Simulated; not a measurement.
# EuO (Pm-3m): seeking the equilibrium cell, part 3 of 3

Aim: the volume at which the pressure of EuO (Pm-3m) vanishes.

DFT PBE+U (U_eff = 6 eV on Eu 4f), scalar-relativistic, plane waves, PAW. Earlier steps stand in the parts before.

### Step 5. A new volume, run 4

The input, input.yaml:

```yaml
crystal:
  lattice:
    - [3.1466160527, 0.0, 0.0]
    - [0.0, 3.1466160527, 0.0]
    - [0.0, 0.0, 3.1466160527]
  atoms:
    - { symbol: Eu, position: [0.0, 0.0, 0.0], spin: 7.52 }
    - { symbol: O, position: [0.5, 0.5, 0.5] }
basis:
  ecutwfc: 420
  ecutrho_ratio: 4
kpoints:
  mp_grid: { grid: [10, 10, 10] }
hamiltonian:
  xc: pbe
  hubbard:
    sites:
      - { species: Eu, l: f, u_eff: 6.0, starting_ns: start.occupation_matrices }
    ns_hold: { iters: 6 }
scf:
  occupations: { method: gaussian, width: 0.05 }
  lower_state_search: "off"
output:
  forces: true
  stress: true
  eigenvalues: true
  populations: true
  hubbard: { sites: [{ species: Eu, l: f }] }
magnetization:
  spin_polarized: true
```

start.occupation_matrices holds the open shells' occupation matrices from the neighbouring geometry.

The run is started by

```console
$ dft run input.yaml --threads 2 --pin off --max-ram 5120MiB --backend cpu --events-out ev --progress --plain --runs-dir out
```

What it wrote:

```text
Warning: RAYON_NUM_THREADS=2 ignored (pool sized by the plan → 2); use --threads N
Eu: projections on atomic orbitals take those of the free atom [Kr 4d10] 4f7 5s2 5p6 5d0 6s2, of charge +0.00 (hamiltonian.pseudopotentials.projection_atoms); the dataset's partial waves leave at most 1.0e-3 of an orbital's norm unspanned inside its sphere
O: projections on atomic orbitals take those of the free atom [He] 2s2 2p4, of charge +0.00 (hamiltonian.pseudopotentials.projection_atoms); the dataset's partial waves leave at most 1.9e-8 of an orbital's norm unspanned inside its sphere
hamiltonian.hubbard.sites[].starting_ns: atoms 0 take their starting occupation matrices from start.occupation_matrices, whose run converged (SHA-256 )
Engine: dft, x86_64-unknown-linux-gnu
Pseudopotentials: kind: paw
Pseudopotential: Eu, paw, valence charge 17, recommended cutoff 420 eV (normal), Eu.paw
Pseudopotential: O, paw, valence charge 6, recommended cutoff 420 eV (normal), O.paw
Functional definition: PBE
  parameter kappa = 0.804
  parameter beta = 0.06672455060314922
  exchange = pbe_x(kappa = kappa, mu = beta*pi^2/3)
  correlation = pbe_c(beta = beta)
Crystal: 2 atoms, lattice volume = 31.155 Å³
Basis set: ecut = 420 eV, 619 PW (Γ), exchange–correlation on 48×48×48 points (8 copies of the dense FFT grid, shifted against one another)
Bands: 20, of which v1, the nominal top of the filled ones, is band 12 counted from 1 (11 counted from 0)
Symmetry: 48 space group operations
Space group: Pm-3m (ITA 221), of the structure as read, at distance tolerance 3.1e-5 Å
Magnetic group: BNS 221.92 (UNI 1594), of the structure as read, at distance tolerance 3.1e-5 Å
k-points: 56 of 1000
Non-local potential: Eu, projectors of the file, l = 0: 3, l = 1: 2, l = 2: 2, l = 3: 3
Non-local potential: O, projectors of the file, l = 0: 2, l = 1: 2, l = 2: 1
PAW form: soft (Blöchl's): semilocal exchange-correlation on the pseudo side does not see the compensation charge
PAW one-centre angular grid: Eu, 590 points (default); XC on 64 Gauss nodes
PAW one-centre angular grid: O, 110 points (default); XC on 64 Gauss nodes
Initial density: superposition of atomic densities (chi_scale 0.1, normalization cell)
Starting moments: Σ|m| = 7.52 μB on 1 of 2 sites
Initial wavefunctions: pseudopotential atomic-orbital guess
Functional: x = pbe(κ = 0.804, μ = 0.2195149727645171), c = pbe(β = 0.06672455060314922)
SCF iter   1: F=—  HF=-9334.286256 eV  |F-HF|=—  |Δ(HF+E_count)|=         —  Δρ=3.46e-1 (↑3.46e-1 ↓2.71e-1)  dr2=5.59e0  dr2_m=2.62e1  M=7.000 μB ∫|m|=7.225 μB  β_m=1.00  ethr=3.10e-3  ⟨swp⟩=5.5  Hψ=9149  notcnv=0
preconditioner: auto → none  [insulator: Δε(μ)=2.025 eV  Ē_g=15.175 eV  σ=0.050 eV  W_gap=1.00  n_scr=6 (ndim 8)  ℏωp=30.5 eV  f_vac=0.000  D(μ)=0.00/eV (n_scr^D=0)  ε∞_Penn≈5.0]
SCF iter   2: F=—  HF=-9327.760096 eV  |F-HF|=—  |Δ(HF+E_count)|=    6.53e0  Δρ=5.55e-2 (↑5.55e-2 ↓3.11e-2)  dr2=3.26e-1  dr2_m=4.04e-1  M=7.000 μB ∫|m|=7.201 μB  β_m=1.00  ethr=3.10e-3  ⟨swp⟩=3.0  Hψ=6344  notcnv=0  defer=146
SCF iter   3: F=—  HF=-9330.558886 eV  |F-HF|=—  |Δ(HF+E_count)|=    2.80e0  Δρ=2.03e-2 (↑2.03e-2 ↓1.11e-2)  dr2=1.22e-1  dr2_m=1.98e-2  M=7.000 μB ∫|m|=7.168 μB  β_m=1.00  ethr=1.42e-3  ⟨swp⟩=3.4  Hψ=5186  notcnv=0  defer=147
SCF iter   4: F=—  HF=-9333.043465 eV  |F-HF|=—  |Δ(HF+E_count)|=    2.48e0  Δρ=7.42e-3 (↑7.42e-3 ↓5.96e-3)  dr2=7.31e-3  dr2_m=8.17e-3  M=7.000 μB ∫|m|=7.161 μB  β_m=0.30  ethr=5.29e-4  ⟨swp⟩=3.4  Hψ=5013  notcnv=0  defer=158
Mixer restart at iter 4: flushing history
spin-set hold released at iteration 4 (site moments contracting): the magnetisation degrees of freedom join the quasi-Newton model from the next iteration; the mixer history was flushed
SCF iter   5: F=—  HF=-9334.421388 eV  |F-HF|=—  |Δ(HF+E_count)|=    1.38e0  Δρ=7.68e-3 (↑4.65e-3 ↓7.68e-3)  dr2=9.14e-3  dr2_m=7.61e-3  M=7.000 μB ∫|m|=7.157 μB  β_m=0.65  ethr=3.18e-5  ⟨swp⟩=2.8  Hψ=5018  notcnv=0  defer=164
SCF iter   6: F=—  HF=-9335.711886 eV  |F-HF|=—  |Δ(HF+E_count)|=    1.29e0  Δρ=1.91e-2 (↑1.91e-2 ↓2.52e-3)  dr2=9.29e-2  dr2_m=2.55e-2  M=7.000 μB ∫|m|=7.145 μB  β_m=0.50  ethr=3.18e-5  ⟨swp⟩=4.3  Hψ=7384  notcnv=0  defer=175
SCF iter   7: F=—  HF=-9335.668786 eV  |F-HF|=—  |Δ(HF+E_count)|=   4.31e-2  Δρ=3.31e-3 (↑3.31e-3 ↓2.69e-3)  dr2=6.44e-4  dr2_m=2.40e-3  M=7.000 μB ∫|m|=7.150 μB  β_m=0.50  ethr=3.18e-5  ⟨swp⟩=3.8  Hψ=5792  notcnv=0  defer=171
Mixer restart at iter 7: flushing history
SCF iter   8: F=—  HF=-9335.671574 eV  |F-HF|=—  |Δ(HF+E_count)|=         —  Δρ=1.77e-3 (↑1.77e-3 ↓1.47e-3)  dr2=1.48e-3  dr2_m=3.91e-4  M=7.000 μB ∫|m|=7.149 μB  β_m=0.50  ethr=2.80e-6  ⟨swp⟩=2.1  Hψ=4009  notcnv=0  defer=169
SCF iter   9: F=—  HF=-9335.671766 eV  |F-HF|=—  |Δ(HF+E_count)|=   1.92e-4  Δρ=1.29e-3 (↑1.25e-3 ↓1.29e-3)  dr2=1.61e-3  dr2_m=7.38e-5  M=7.000 μB ∫|m|=7.152 μB  β_m=0.40  ethr=2.80e-6  ⟨swp⟩=2.6  Hψ=3970  notcnv=0  defer=169
SCF iter  10: F=—  HF=-9335.671422 eV  |F-HF|=—  |Δ(HF+E_count)|=   3.45e-4  Δρ=5.94e-4 (↑5.94e-4 ↓5.09e-4)  dr2=8.71e-6  dr2_m=8.50e-5  M=7.000 μB ∫|m|=7.150 μB  β_m=0.61  ethr=2.80e-6  ⟨swp⟩=2.0  Hψ=3282  notcnv=0  defer=169
SCF iter  11: F=—  HF=-9335.671473 eV  |F-HF|=—  |Δ(HF+E_count)|=   5.17e-5  Δρ=9.59e-5 (↑9.59e-5 ↓7.96e-5)  dr2=6.76e-6  dr2_m=1.85e-7  M=7.000 μB ∫|m|=7.151 μB  β_m=0.48  ethr=3.79e-8  ⟨swp⟩=2.1  Hψ=3456  notcnv=0  defer=172
iter 12 met the thresholds in force, and the SCF goes on: an eigenvalue changes by 0.83 meV, over its tolerance of 0.50 meV (output.eigenvalues, Limitations)
SCF iter  12: F=-9335.671470 eV  HF=-9335.671470 eV  |F-HF|=1.03e-8  |Δ(HF+E_count)|=   3.01e-6  Δρ=1.31e-5 (↑3.89e-6 ↓1.31e-5)  dr2=5.66e-8  dr2_m=1.03e-8  M=7.000 μB ∫|m|=7.151 μB  β_m=0.65  ethr=4.35e-10  ⟨swp⟩=10.5  Hψ=13588  notcnv=0
iter 13 met the thresholds in force, and the SCF goes on: an eigenvalue changes by 0.12 meV, over its tolerance of 0.06 meV (output.eigenvalues, Limitations)
SCF iter  13: F=-9335.671470 eV  HF=-9335.671470 eV  |F-HF|=3.39e-9  |Δ(HF+E_count)|=   1.71e-8  Δρ=3.76e-6 (↑3.76e-6 ↓3.68e-6)  dr2=1.97e-9  dr2_m=2.43e-9  M=7.000 μB ∫|m|=7.151 μB  β_m=1.00  ethr=2.46e-10  ⟨swp⟩=2.7  Hψ=7375  notcnv=0
Mixer restart at iter 13: flushing history
SCF iter  14: F=-9335.671470 eV  HF=-9335.671470 eV  |F-HF|=6.25e-9  |Δ(HF+E_count)|=   7.39e-9  Δρ=3.28e-6 (↑3.28e-6 ↓1.65e-6)  dr2=3.83e-9  dr2_m=7.53e-10  M=7.000 μB ∫|m|=7.151 μB  ethr=8.58e-12  ⟨swp⟩=2.3  Hψ=7087  notcnv=0
SCF 1 converged in 14 iterations: F = -9335.671470 eV  dr2 = 3.83e-9
SCF converged after 14 iterations
an eigenvalue changed by more than its tolerance at an iteration that met the thresholds in force, so the SCF went on 2 times, its first undamped step at iteration 13: the last check found none over its tolerance
Magnetization: 7.0000 μB (15.0000 up, 8.0000 down)
Absolute magnetization: 7.1508 μB (∫|ρ↑−ρ↓|, with the PAW one-centre terms)
Spin contamination: 0.0107 ħ² per cell (⟨S²⟩ above its minimum at these occupations)
Per-site moments (μB) at R_I (Å): [(6.840002037994845, 1.1240828930075721), (-0.062047314262165774, 1.1240828930075721)]
Free energy (F): -9335.671470 eV
Harris-Foulkes:  -9335.671470 eV  (|F-HF|=6.25e-9)
Internal energy: -9335.671470 eV  (E = F + TS)
E sigma→0 (E₀):  -9335.671470 eV
Fermi energy:    14.118583 eV
--- Per-component energies (eV) ---
  E_band       = 80.401529
  E_kinetic    = 526.063242
  E_local      = -1817.622134  (includes V_loc(G=0)·N_el)
  E_nonlocal   = 529.409312
  E_hartree    = 712.400460
  E_xc         = -251.929585
  E_vxc        = -298.338001  (∫ρ·V_xc dr)
  E_hubbard    = 0.178104  (on-site DFT+U / exact-exchange correction)
  E_vhub       = -20.601251  (the Hubbard potential's part of the band-sum identity)
  E_paw        = -6549.927612  (= ΣΔE_a)
  E_vpaw       = -263.309740  (= ΣTr[D̂ρ^β])
  E_aug_tail   = 0.002379  (compensation charges beyond the density's cutoff)
  E_ewald      = -2484.245637
  E_smearing   = -0.000000  (= −TS)
  E_closure    = -0.000000  (closes the sum)
  Σ components = -9335.671470   (vs F -9335.671470, Δ=0.00e0)
--- Specified on-site occupations, and those of the state reported ---
  electrons in the specified blocks: 6.9851 specified, 6.9858 found
  site 0 (l=f) ↑: largest change of an orbital's occupation 0.0004; electrons 6.9616 specified, 6.9630 found; spectral distance 0.0007
  site 0 (l=f) ↓: largest change of an orbital's occupation 0.0002; electrons 0.0235 specified, 0.0228 found; spectral distance 0.0003
--- Forces (eV/Å), atoms counted from 1 ---
  atom   1  Eu    -0.00000000    -0.00000000    -0.00000000
  atom   2  O      0.00000000    -0.00000000    -0.00000000
  max |Σ_I F_I| component: 2.98e-29 eV/Å
--- Stress (GPa, compression-positive) ---
       -0.000832       0.000000       0.000000
       -0.000000      -0.000832       0.000000
        0.000000       0.000000      -0.000832
  P = ⅓ Tr σ = -0.0008 GPa (-0.008 kbar)
--- Band table (eV; the first three rows and the last of 112) ---
  k-point 0 ↑: bands = ["-26.1433", "-4.3008", "-4.3008", "-4.3008", "-3.0282", "11.8140", "11.8140", "11.8140", "12.5436", "12.5436", "12.5436", "12.8073", "13.5861", "13.5861", "13.5861", "14.4254", "14.4254", "16.3048", "22.3420", "22.3420"]
  k-point 1 ↑: bands = ["-26.1290", "-4.6297", "-4.2833", "-4.2833", "-2.7958", "11.5653", "11.8202", "11.8202", "12.5116", "12.5553", "12.5553", "12.7998", "13.1509", "13.5213", "13.5213", "14.5210", "15.1088", "16.8120", "22.1829", "22.1829"]
  k-point 2 ↑: bands = ["-26.0908", "-5.2500", "-4.2374", "-4.2374", "-2.4156", "10.9145", "11.8373", "11.8373", "12.4368", "12.5849", "12.5849", "12.7493", "12.7804", "13.3498", "13.3498", "14.7701", "16.4378", "17.9705", "21.8217", "21.8217"]
  k-point 55 ↓: bands = ["-22.5033", "-3.0753", "-3.0753", "-3.0753", "-2.4029", "9.7103", "9.7103", "9.7103", "20.9480", "20.9480", "20.9480", "23.1487", "23.1487", "23.1487", "23.3194", "23.6213", "23.6213", "23.6213", "27.0327", "27.0327"]
Occupation matrices written to <dir>
--- Löwdin populations: 2 sites ---
  site symbol       q [e]    m [muB]
     0     Eu     16.3825     7.0721
     1      O      6.5804    -0.0755
  spilling = 0.001613 (of n_electrons = 23.000000)
--- Occupation matrices: 1 shell (run DFT+U table (all-electron-ortho-atomic); ε = 1.73e-4) ---
  Eu0 f_4F: site group Oh (m-3m)
  Eu0 f_4F up     Tr n = 6.9630  λ = 0.990 0.990 0.990 0.998 0.998 0.998 0.998  [3× z3 0.33 (T1u 1.00) T1u(1.00) | 3× z(x2-y2) 0.33 (T2u 1.00) T2u(1.00) | xyz 1.00 (A2u 1.00) A2u(1.00)]
  Eu0 f_4F dn     Tr n = 0.0228  λ = 0.002 0.002 0.002 0.003 0.003 0.003 0.007  [3× z(x2-y2) 0.33 (T2u 1.00) T2u(1.00) | 3× z3 0.33 (T1u 1.00) T1u(1.00) | xyz 1.00 (A2u 1.00) A2u(1.00)]
  specified occupation → Eu0 f_4F up: matrix, ‖Δ‖_F = 0.0007, Tr Δ = -0.0014, displaced = 0.0007, d_λ = 0.0007; orbital distance = 0.0000
  specified occupation → Eu0 f_4F dn: matrix, ‖Δ‖_F = 0.0003, Tr Δ = +0.0007, displaced = 0.0003, d_λ = 0.0003; orbital distance = 0.0000
  Tr n, λ and their labels are of the run-group-symmetrised matrices; stabiliser: 48 of 96 elements of G0×{1,Θ} (closed), max defect 4.2e-15 at τ = 3.7e-5
```

Wall time 4.4 s (2 threads of Intel Xeon 6975P-C (Granite Rapids), shared host); peak memory 0.42 GiB.

In short: volume 15.578 Å³/atom, pressure 0.00 GPa, gap on the mesh 0.62 eV, moments in the atoms' spheres Eu 6.84; O -0.06 μB.

### Step 6. The runs together

| run | functional | volume (Å³/atom) | pressure (GPa) | energy from the first of its functional (meV/atom) | k mesh |
| --- | --- | --- | --- | --- | --- |
| 1 | PBE | 14.972 | 4.18 | 0.0 | 5×5×5 |
| 2 | PBE | 14.972 | 4.01 | -3.7 | 10×10×10 |
| 3 | PBE | 15.371 | 1.27 | -10.2 | 10×10×10 |
| 4 | PBE | 15.578 | 0.00 | -11.0 | 10×10×10 |

### Step 7. Results

The summary covers parts 1 to 3. Changes of volume or cell count from the first structure of part 1.

| quantity | value |
| --- | --- |
| volume | 15.578 Å³/atom |
| pressure | 0.00 GPa |
| conventional cell | a = 3.147 Å, b = 3.147 Å, c = 3.147 Å, α = 90.00°, β = 90.00°, γ = 90.00° |
| gap on the mesh | 0.62 eV |
| moments in the spheres | Eu 6.84; O -0.06 μB |

The volume went from 14.97 to 15.58 Å³/atom (+4.0 %), where 0.00 GPa is left. Only the order of the starting moments is followed; others weren't tried in this session. With a Hubbard U or exact exchange the result depends on the state in which the open shell ends, and a lower one can't be excluded. Spin–orbit coupling is left out, though the cell holds Eu; it splits the 4f levels.
